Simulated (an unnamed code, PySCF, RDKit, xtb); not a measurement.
# Solving Si3NH8Cl, step by step, part 2 of 2

Task: start from the formula Si3NH8Cl, draw up candidate structures, narrow them down in stages, and characterise the one that lies lowest at 298.15 K.

xtb, the unnamed code and PySCF; isolated molecules.

## Step 11: c405b at CCSD(T)/def2-SVP

Input file input.yaml:

```yaml
crystal:
  periodic: [false, false, false]
  atoms:
    - {symbol: Cl, position_ang: [0.158618, 2.563741, -2.671218]}
    - {symbol: "N", position_ang: [0.072454, -0.404312, -1.455802]}
    - {symbol: Si, position_ang: [2.167349, 0.023089, 1.253540]}
    - {symbol: Si, position_ang: [1.547242, -1.057913, -0.745522]}
    - {symbol: Si, position_ang: [-0.115634, 0.500552, -2.910967]}
    - {symbol: H, position_ang: [1.046310, -0.025849, 2.235566]}
    - {symbol: H, position_ang: [2.512202, 1.450132, 1.011616]}
    - {symbol: H, position_ang: [3.345442, -0.657479, 1.862749]}
    - {symbol: H, position_ang: [2.605166, -0.895090, -1.777797]}
    - {symbol: H, position_ang: [1.375717, -2.515320, -0.475256]}
    - {symbol: H, position_ang: [-0.753650, -0.440767, -0.863394]}
    - {symbol: H, position_ang: [-1.501170, 0.341803, -3.407542]}
    - {symbol: H, position_ang: [0.906788, 0.060755, -3.882351]}
basis:
  gaussian: {orbitals: def2-SVP}
correlation: {method: ccsd_t, frozen_orbitals: {Si: 5, H: 0, "N": 1, Cl: 5}}
```

The run is started by

```sh
$ dft run input.yaml --threads 2 --pin off --max-ram 4350MiB --events-out events.jsonl --progress --plain --runs-dir runs
```

Standard output, cut to the lines that bear on the results:

```text
Warning: RAYON_NUM_THREADS=2 ignored (pool sized by the plan → 2); use --threads N
Functional definition: HF
  name "HF"
[...]
1211 factors; integrals over basis functions are off by at most 1.2e-3 eV
[...]
mean field -37688.90816559 eV, -1385.0418286260 hartree, gradient 1.5e-6 eV, S^2 0.000000; 0 other end points of the search recorded, 0 dependent functions left out
21 core orbitals not correlated: weight in the atoms' cores, before any rotation towards them, 1.000 or more for the frozen orbitals, at most 0.000 for the correlated occupied ones
reference -37688.90816559 eV, -1385.0418286260 hartree; 16, 16 occupied and 89, 89 virtual orbitals, 1211 factors
second order -16.27137113 eV of doubles, -0.00000000 eV of singles
cycle   1  -17.71593025 eV  change    -1.4e0 eV  update   1.0e-1
[...]
cycle   8  -18.36541194 eV  change   -2.1e-5 eV  update   3.6e-5
perturbative correction -0.46311422 eV, -0.0170191335 hartree
Total energy: -37707.73669175 eV, -1385.7337641997 hartree
```

It took 11 s on 2 threads of Intel Xeon Platinum 8259CL at 2.50GHz (Skylake/Cascade Lake), shared host; peak memory 0.64 GiB.

## Step 12: Putting it together

Energies in kcal/mol from c851a; G adds the thermal terms to the CCSD(T)/def2-SVP + MP2/def2-TZVPP - MP2/def2-SVP energy. The columns left of the relaxed level are at the tight-binding geometries.

```csv
label,SMILES,spin,GFN2-xTB,HF/STO-3G,r2SCAN-D4/def2-SVP,B3LYP/6-31G*,HF/def2-SVP,MP2/def2-SVP,CCSD(T)/def2-SVP + MP2/def2-TZVPP - MP2/def2-SVP,G,share at equilibrium,T1
c851a,[SiH3]N([SiH3])[SiH2]Cl,singlet,0.0,0.0,0.0,0.0,0.0,0.0,0.0,0.0,100.0 %,0.011
c405b,[SiH3][SiH2]N[SiH2]Cl,singlet,25.0,8.6,12.8,10.1,14.8,15.7,14.7,15.1,< 0.1 %,0.011
c405a,[SiH3][SiH2]N[SiH2]Cl,singlet,24.8,8.8,12.7,10.6,15.1,15.6,14.7,15.5,< 0.1 %,0.011
```

Lowest found: c851a, `[SiH3]N([SiH3])[SiH2]Cl`, a singlet of point group C1. Bond lengths: N2–Si3 1.764 Å, N2–Si4 1.765 Å, Cl1–Si5 2.090 Å, N2–Si5 1.732 Å, Si3–H6 1.485 Å, Si3–H7 1.487 Å, Si3–H8 1.486 Å, Si4–H9 1.487 Å, Si4–H10 1.485 Å, Si4–H11 1.486 Å, Si5–H12 1.479 Å, Si5–H13 1.480 Å. Some angles: Si3–N2–Si4 118.8°, Si3–N2–Si5 121.3°, Si4–N2–Si5 119.8°, Cl1–Si5–N2 112.7°, N2–Si3–H6 108.0°, N2–Si3–H7 110.0°, N2–Si3–H8 111.7°, N2–Si4–H9 111.7°, N2–Si4–H10 110.3°, N2–Si4–H11 108.0°.

```xyz
13

Cl   -0.9814    2.3304   -1.2480
N     1.0669   -0.0933   -0.9576
Si    2.2112    0.2825    0.3307
Si    0.4163   -1.7304   -1.0680
Si    0.5205    1.1254   -2.0597
H     2.7242    1.6566    0.1018
H     3.3421   -0.6832    0.3050
H     1.5740    0.2108    1.6713
H     1.1083   -2.5271   -2.1162
H    -1.0327   -1.6871   -1.3885
H     0.6210   -2.3956    0.2449
H     1.6228    2.0425   -2.4204
H    -0.0678    0.4655   -3.2471
```

## Step 13: Density, orbitals and dipole (PBE0/def2-SVPD)

Input file input.yaml:

```yaml
crystal:
  periodic: [false, false, false]
  atoms:
    - {symbol: Cl, position_ang: [-0.981366, 2.330441, -1.247979]}
    - {symbol: N, position_ang: [1.066850, -0.093317, -0.957598]}
    - {symbol: Si, position_ang: [2.211236, 0.282504, 0.330659]}
    - {symbol: Si, position_ang: [0.416348, -1.730380, -1.067973]}
    - {symbol: Si, position_ang: [0.520524, 1.125438, -2.059669]}
    - {symbol: H, position_ang: [2.724200, 1.656644, 0.101826]}
    - {symbol: H, position_ang: [3.342098, -0.683228, 0.305017]}
    - {symbol: H, position_ang: [1.573978, 0.210787, 1.671258]}
    - {symbol: H, position_ang: [1.108297, -2.527144, -2.116190]}
    - {symbol: H, position_ang: [-1.032726, -1.687082, -1.388520]}
    - {symbol: H, position_ang: [0.620998, -2.395587, 0.244940]}
    - {symbol: H, position_ang: [1.622846, 2.042457, -2.420449]}
    - {symbol: H, position_ang: [-0.067782, 0.465509, -3.247129]}
basis:
  gaussian: {orbitals: def2-SVPD}
hamiltonian: {xc: pbe0}
output: {forces: true, orbitals: {seedname: orbitals}}
```

The run is started by

```sh
$ dft run input.yaml --threads 2 --pin off --max-ram 4350MiB --events-out events.jsonl --progress --plain --runs-dir runs
```

Standard output, cut to the lines that bear on the results:

```text
Warning: RAYON_NUM_THREADS=2 ignored (pool sized by the plan → 2); use --threads N
Functional definition: PBE0
  name "PBE0"
[...]
1761 factors; integrals over basis functions are off by at most 8.2e-4 eV
[...]
mean field -37750.60349137 eV, -1387.3090900297 hartree, gradient 4.9e-5 eV, S^2 0.000000; 0 other end points of the search recorded, 0 dependent functions left out
[...]
Atom 8 at     1.108297    -2.527144    -2.116190 Å, force     0.071993    -0.025377    -0.086051 eV/Å
Atom 9 at    -1.032726    -1.687082    -1.388520 Å, force    -0.123708     0.037412    -0.026218 eV/Å
Atom 10 at     0.620998    -2.395587     0.244940 Å, force     0.035478    -0.032560     0.129047 eV/Å
Atom 11 at     1.622846     2.042457    -2.420449 Å, force     0.087780     0.092616    -0.005996 eV/Å
Atom 12 at    -0.067782     0.465509    -3.247129 Å, force    -0.079036    -0.062869    -0.091827 eV/Å
Dipole moment:     0.250881    -0.252932    -0.054104 e Å
```

Wall time 8.7 s (2 threads of Intel Xeon Platinum 8259CL at 2.50GHz (Skylake/Cascade Lake), shared host); peak memory 0.6 GiB.

## Step 14: Frequencies after a tight-binding relaxation (GFN2-xTB)

Input file start.xyz:

```xyz
13
c851a
Cl    -0.981366     2.330441    -1.247979
N      1.066850    -0.093317    -0.957598
Si     2.211236     0.282504     0.330659
Si     0.416348    -1.730380    -1.067973
Si     0.520524     1.125438    -2.059669
H      2.724200     1.656644     0.101826
H      3.342098    -0.683228     0.305017
H      1.573978     0.210787     1.671258
H      1.108297    -2.527144    -2.116190
H     -1.032726    -1.687082    -1.388520
H      0.620998    -2.395587     0.244940
H      1.622846     2.042457    -2.420449
H     -0.067782     0.465509    -3.247129
```

The run is started by

```sh
$ xtb start.xyz --gfn 2 --ohess tight
```

Standard output, cut to the lines that bear on the results:

```text
[...]
         ::                     SUMMARY                     ::
         :::::::::::::::::::::::::::::::::::::::::::::::::::::
         :: total energy             -16.865457082631 Eh    ::
         :: gradient norm              0.000217394861 Eh/a0 ::
         :: HOMO-LUMO gap              4.682587871489 eV    ::
         ::.................................................::
         :: SCC energy               -16.989261477484 Eh    ::
         :: -> isotropic ES            0.060192566257 Eh    ::
         :: -> anisotropic ES          0.001168605908 Eh    ::
         :: -> anisotropic XC          0.000401392656 Eh    ::
         :: -> dispersion             -0.012774646223 Eh    ::
         :: repulsion energy           0.123804394853 Eh    ::
         :: add. restraining           0.000000000000 Eh    ::
         :: total charge               0.000000000000 e     ::
         :::::::::::::::::::::::::::::::::::::::::::::::::::::
[...]
          | TOTAL ENERGY              -16.865457082660 Eh   |
          | TOTAL ENTHALPY            -16.782391289414 Eh   |
          | TOTAL FREE ENERGY         -16.828748379853 Eh   |
          | GRADIENT NORM               0.000217366297 Eh/α |
[...]
```

## Step 15: Electronic excitations (TD-B3LYP/def2-SVPD)

An in-house driver calls PySCF's response routines at TD-B3LYP/def2-SVPD; it has no typed input.

Standard output:

```text
coarse grid: 12520 points
cycle   1  E = -1387.7585809798  dE =  6.072e-02  |g| = 5.123e-01  |ddm| = 4.261e+00
cycle   2  E = -1387.6727489216  dE =  8.583e-02  |g| = 7.883e-01  |ddm| = 1.483e+00
cycle   3  E = -1387.8136396973  dE = -1.409e-01  |g| = 1.114e-01  |ddm| = 9.101e-01
cycle   4  E = -1387.8167735391  dE = -3.134e-03  |g| = 3.353e-02  |ddm| = 1.972e-01
cycle   5  E = -1387.8171005229  dE = -3.270e-04  |g| = 6.323e-03  |ddm| = 5.319e-02
cycle   6  E = -1387.8171128202  dE = -1.230e-05  |g| = 1.185e-03  |ddm| = 1.186e-02
cycle   7  E = -1387.8171132792  dE = -4.590e-07  |g| = 2.523e-04  |ddm| = 2.406e-03
final grid: 101496 points
cycle   8  E = -1387.9771442591  dE = -7.240e-06  |g| = 2.987e-03  |ddm| = 4.409e-02
cycle   9  E = -1387.9771405115  dE =  3.748e-06  |g| = 4.959e-03  |ddm| = 9.733e-03
cycle  10  E = -1387.9771463822  dE = -5.871e-06  |g| = 5.595e-04  |ddm| = 5.664e-03
cycle  11  E = -1387.9771464543  dE = -7.218e-08  |g| = 8.240e-05  |ddm| = 7.689e-04
cycle  12  E = -1387.9771464563  dE = -1.996e-09  |g| = 2.421e-05  |ddm| = 1.549e-04
cycle  13  E = -1387.9771464565  dE = -1.837e-10  |g| = 5.390e-06  |ddm| = 4.785e-05
converged SCF energy = -1387.9771464565

Static polarisability (au): isotropic 100.113, principal 90.369 100.334 109.637

Singlet excitations
state   eV       nm        f      main configurations
  1   6.1393    202.0   0.00675   H->L 0.98
  2   6.7085    184.8   0.04393   H->L+1 0.97
  3   7.1306    173.9   0.03671   H->L+2 0.98
  4   7.1573    173.2   0.00518   H-1->L 0.92
  5   7.3136    169.5   0.00267   H->L+3 0.95
  6   7.4273    166.9   0.01088   H-1->L+1 0.89
  7   7.4458    166.5   0.00891   H->L+4 0.94
  8   7.5589    164.0   0.03019   H-2->L 0.83, H-2->L+1 0.09

Triplet excitations (Tamm-Dancoff, eV): 5.8238 6.3978 6.9524
```

The roots found:

```csv
excited state,energy (eV),strength
1,6.139,0.0067
2,6.708,0.0439
3,7.131,0.0367
4,7.157,0.0052
5,7.314,0.0027
6,7.427,0.0109
7,7.446,0.0089
8,7.559,0.0302
```

## Step 16: NMR shieldings (GIAO PBE0/pcSseg-1)

An in-house driver calls PySCF's response routines at GIAO PBE0/pcSseg-1; it has no typed input.

Standard output:

```text
coarse grid: 12520 points
cycle   1  E = -1387.6263636148  dE =  7.464e-02  |g| = 4.647e-01  |ddm| = 3.241e+00
cycle   2  E = -1387.5824243919  dE =  4.394e-02  |g| = 6.456e-01  |ddm| = 9.221e-01
cycle   3  E = -1387.6716242313  dE = -8.920e-02  |g| = 8.962e-02  |ddm| = 5.647e-01
cycle   4  E = -1387.6734664449  dE = -1.842e-03  |g| = 2.620e-02  |ddm| = 1.231e-01
cycle   5  E = -1387.6736258547  dE = -1.594e-04  |g| = 4.826e-03  |ddm| = 3.356e-02
cycle   6  E = -1387.6736306712  dE = -4.816e-06  |g| = 1.089e-03  |ddm| = 6.877e-03
final grid: 101496 points
cycle   7  E = -1387.6976571948  dE = -1.370e-05  |g| = 5.019e-03  |ddm| = 1.295e-02
cycle   8  E = -1387.6976509516  dE =  6.243e-06  |g| = 7.096e-03  |ddm| = 9.140e-03
cycle   9  E = -1387.6976614659  dE = -1.051e-05  |g| = 9.309e-04  |ddm| = 5.855e-03
cycle  10  E = -1387.6976616220  dE = -1.561e-07  |g| = 2.098e-04  |ddm| = 1.004e-03
cycle  11  E = -1387.6976616337  dE = -1.171e-08  |g| = 2.107e-05  |ddm| = 2.734e-04
cycle  12  E = -1387.6976616338  dE = -7.685e-11  |g| = 6.276e-06  |ddm| = 3.045e-05
converged SCF energy = -1387.6976616338

GIAO shielding tensors (ppm)
atom      isotropic    diamagn.    paramagn.     s11        s22        s33       span
  0 Cl     900.013    1149.865    -249.852    733.212    942.472   1024.355    291.143
  1 N      255.105     332.117     -77.012    213.841    265.324    286.152     72.311
  2 Si     393.576     879.650    -486.074    349.803    367.309    463.617    113.814
  3 Si     396.621     879.917    -483.295    361.763    365.141    462.959    101.196
  4 Si     360.036     878.294    -518.259    320.773    359.557    399.777     79.004
  5 H       26.602      29.026      -2.424     23.032     25.648     31.127      8.095
  6 H       26.659      28.283      -1.624     23.088     24.708     32.182      9.094
  7 H       26.600      30.011      -3.412     23.145     24.664     31.991      8.846
  8 H       26.688      28.238      -1.550     23.084     24.544     32.437      9.353
  9 H       26.540      29.907      -3.367     22.661     25.583     31.376      8.714
 10 H       26.651      29.789      -3.138     23.098     25.303     31.553      8.454
 11 H       25.994      27.355      -1.360     21.847     24.873     31.263      9.416
 12 H       26.034      27.615      -1.581     21.800     25.205     31.098      9.297
```

Isotropic shieldings, averaged over atoms that the bond graph makes equivalent (absolute, not shifts):

```csv
atoms,shielding (ppm)
Cl1,900.0
N2,255.1
"Si3, Si4",395.1
Si5,360.0
"H6, H7, H8, H9, H10, H11",26.62
"H12, H13",26.01
```

## Step 17: The cation at the same geometry (PBE0/def2-SVPD)

Changes to input.yaml since step 13:

```diff
@@ -17,4 +17,9 @@
 basis:
-  gaussian: {orbitals: def2-SVPD}
-hamiltonian: {xc: pbe0}
-output: {forces: true, orbitals: {seedname: orbitals}}
+  gaussian:
+    orbitals: def2-SVPD
+hamiltonian:
+  xc: {name: PBE0}
+total_charge: 1
+magnetization:
+  spin_polarized: true
+  initial_magnetization: 1
```

The run is started by

```sh
$ dft run input.yaml --threads 2 --pin off --max-ram 4350MiB --events-out events.jsonl --progress --plain --runs-dir runs
```

Standard output, cut to the lines that bear on the results:

```text
Warning: RAYON_NUM_THREADS=2 ignored (pool sized by the plan → 2); use --threads N
[... 2 set-up lines as earlier in the session ...]
[...]
1708 factors; their error is unknown
[...]
mean field -37740.88416918 eV, -1386.9519115274 hartree, gradient 1.3e-5 eV, S^2 0.758079; 3 other end points of the search recorded, 0 dependent functions left out
reference -37740.88421642 eV, -1386.9519132634 hartree; 37, 36 occupied and 146, 147 virtual orbitals, 1708 factors
Total energy: -37740.88421642 eV, -1386.9519132634 hartree
```

Wall time 20 s (2 threads of Intel Xeon Platinum 8259CL at 2.50GHz (Skylake/Cascade Lake), shared host); peak memory 0.89 GiB.

Difference from the parent: 9.72 eV.

## Step 18: The anion at the same geometry (PBE0/def2-SVPD)

Changes to input.yaml since step 17:

```diff
@@ -19,5 +19,3 @@
     orbitals: def2-SVPD
-hamiltonian:
-  xc: {name: PBE0}
-total_charge: 1
+total_charge: -1
 magnetization:
@@ -25 +23,5 @@
   initial_magnetization: 1
+hamiltonian:
+  xc: {name: PBE0}
+scf:
+  lower_state_search: "off"
```

The run is started by

```sh
$ dft run input.yaml --threads 2 --pin off --max-ram 4350MiB --events-out events.jsonl --progress --plain --runs-dir runs
```

Standard output, cut to the lines that bear on the results:

```text
Warning: RAYON_NUM_THREADS=2 ignored (pool sized by the plan → 2); use --threads N
[... 2 set-up lines as earlier in the session ...]
[...]
1708 factors; their error is unknown
[...]
mean field -37749.71383105 eV, -1387.2763956159 hartree, gradient 5.3e-6 eV, S^2 0.752473; 0 other end points of the search recorded, 0 dependent functions left out
reference -37749.71388734 eV, -1387.2763976848 hartree; 38, 37 occupied and 145, 146 virtual orbitals, 1708 factors
Total energy: -37749.71388734 eV, -1387.2763976848 hartree
Checks for a lower state left out: stability, starts, cluster_reference, orbital_swaps, neighbouring_geometries, increment
```

It took 9.9 s on 2 threads of Intel Xeon Platinum 8259CL at 2.50GHz (Skylake/Cascade Lake), shared host; peak memory 0.75 GiB.

Parent less the species with the added electron: -0.89 eV. The extra electron isn't bound at this geometry, so the number measures the basis, not the molecule.

## Step 19: The triplet at the same geometry (PBE0/def2-SVPD)

Input file input.yaml:

```yaml
crystal:
  periodic: [false, false, false]
  atoms:
    - symbol: Cl
      position_ang: [-0.981366, 2.330441, -1.247979]
    - symbol: "N"
      position_ang: [1.066850, -0.093317, -0.957598]
    - symbol: Si
      position_ang: [2.211236, 0.282504, 0.330659]
    - symbol: Si
      position_ang: [0.416348, -1.730380, -1.067973]
    - symbol: Si
      position_ang: [0.520524, 1.125438, -2.059669]
    - symbol: H
      position_ang: [2.724200, 1.656644, 0.101826]
    - symbol: H
      position_ang: [3.342098, -0.683228, 0.305017]
    - symbol: H
      position_ang: [1.573978, 0.210787, 1.671258]
    - symbol: H
      position_ang: [1.108297, -2.527144, -2.116190]
    - symbol: H
      position_ang: [-1.032726, -1.687082, -1.388520]
    - symbol: H
      position_ang: [0.620998, -2.395587, 0.244940]
    - symbol: H
      position_ang: [1.622846, 2.042457, -2.420449]
    - symbol: H
      position_ang: [-0.067782, 0.465509, -3.247129]
basis:
  gaussian:
    orbitals: def2-SVPD
magnetization:
  spin_polarized: true
  initial_magnetization: 2
hamiltonian:
  xc: pbe0
```

The run is started by

```sh
$ dft run input.yaml --threads 2 --pin off --max-ram 4350MiB --events-out events.jsonl --progress --plain --runs-dir runs
```

Standard output, cut to the lines that bear on the results:

```text
Warning: RAYON_NUM_THREADS=2 ignored (pool sized by the plan → 2); use --threads N
[... 2 set-up lines as earlier in the session ...]
[...]
1708 factors; their error is unknown
[...]
mean field -37744.77143923 eV, -1387.0947660669 hartree, gradient 1.9e-5 eV, S^2 2.007450; 2 other end points of the search recorded, 0 dependent functions left out
reference -37744.77149016 eV, -1387.0947679382 hartree; 38, 36 occupied and 145, 147 virtual orbitals, 1708 factors
Total energy: -37744.77149016 eV, -1387.0947679382 hartree
```

Run time: 17 s. Hardware: 2 threads of Intel Xeon Platinum 8259CL at 2.50GHz (Skylake/Cascade Lake), shared host; peak memory 0.87 GiB.

It lies 5.83 eV above the singlet.

## Step 20: Summary of results

What follows sums up all 2 parts.

```
                                               quantity                                                                     value
                                 lowest structure found                                      [SiH3]N([SiH3])[SiH2]Cl, singlet, C1
                                          next finalist                 [SiH3][SiH2]N[SiH2]Cl, singlet, 15.1 kcal/mol higher in G
              share at equilibrium, among the finalists                                                                   100.0 %
                                                 funnel  68 starts, 66 minima at GFN2-xTB, 10 screening runs, 6 relaxed, 3 ranked
harmonic wavenumbers, lowest and highest (B3LYP/6-31G*)                                                          33 and 2300 cm⁻¹
                    rotational constants, same geometry                                            0.08256, 0.03896, 0.03101 cm⁻¹
                         dipole moment (PBE0/def2-SVPD)                                                                    1.73 D
                           HOMO energy (PBE0/def2-SVPD)                                                                  -8.03 eV
                           LUMO energy (PBE0/def2-SVPD)                                                                  -0.48 eV
                         HOMO–LUMO gap (PBE0/def2-SVPD)                                                                   7.55 eV
                 lowest excitation (TD-B3LYP/def2-SVPD)                                                       6.14 eV (f = 0.007)
           strongest of the states computed, same level                                                       6.71 eV (f = 0.044)
    lowest triplet excitation, same level, Tamm-Dancoff                                                                   5.82 eV
                             vertical ionisation energy                                                                   9.72 eV
                             vertical electron affinity                        -0.89 eV (unbound: the value depends on the basis)
                          vertical triplet less singlet                                                                  +5.83 eV
```

The lowest structure found is `[SiH3]N([SiH3])[SiH2]Cl`. Among the finalists first place is clear (15.1 kcal/mol); structures outside the list aren't covered. GFN2-xTB, HF/STO-3G, r2SCAN-D4/def2-SVP, B3LYP/6-31G*, HF/def2-SVP and MP2/def2-SVP already put its bonding pattern lowest among the structures in one piece. 3 minima inside the window were never screened. Lowest found is not proven lowest: the search is finite, and each finalist counts with one conformer. Patterns outside the rules of the enumeration were met only by chance.
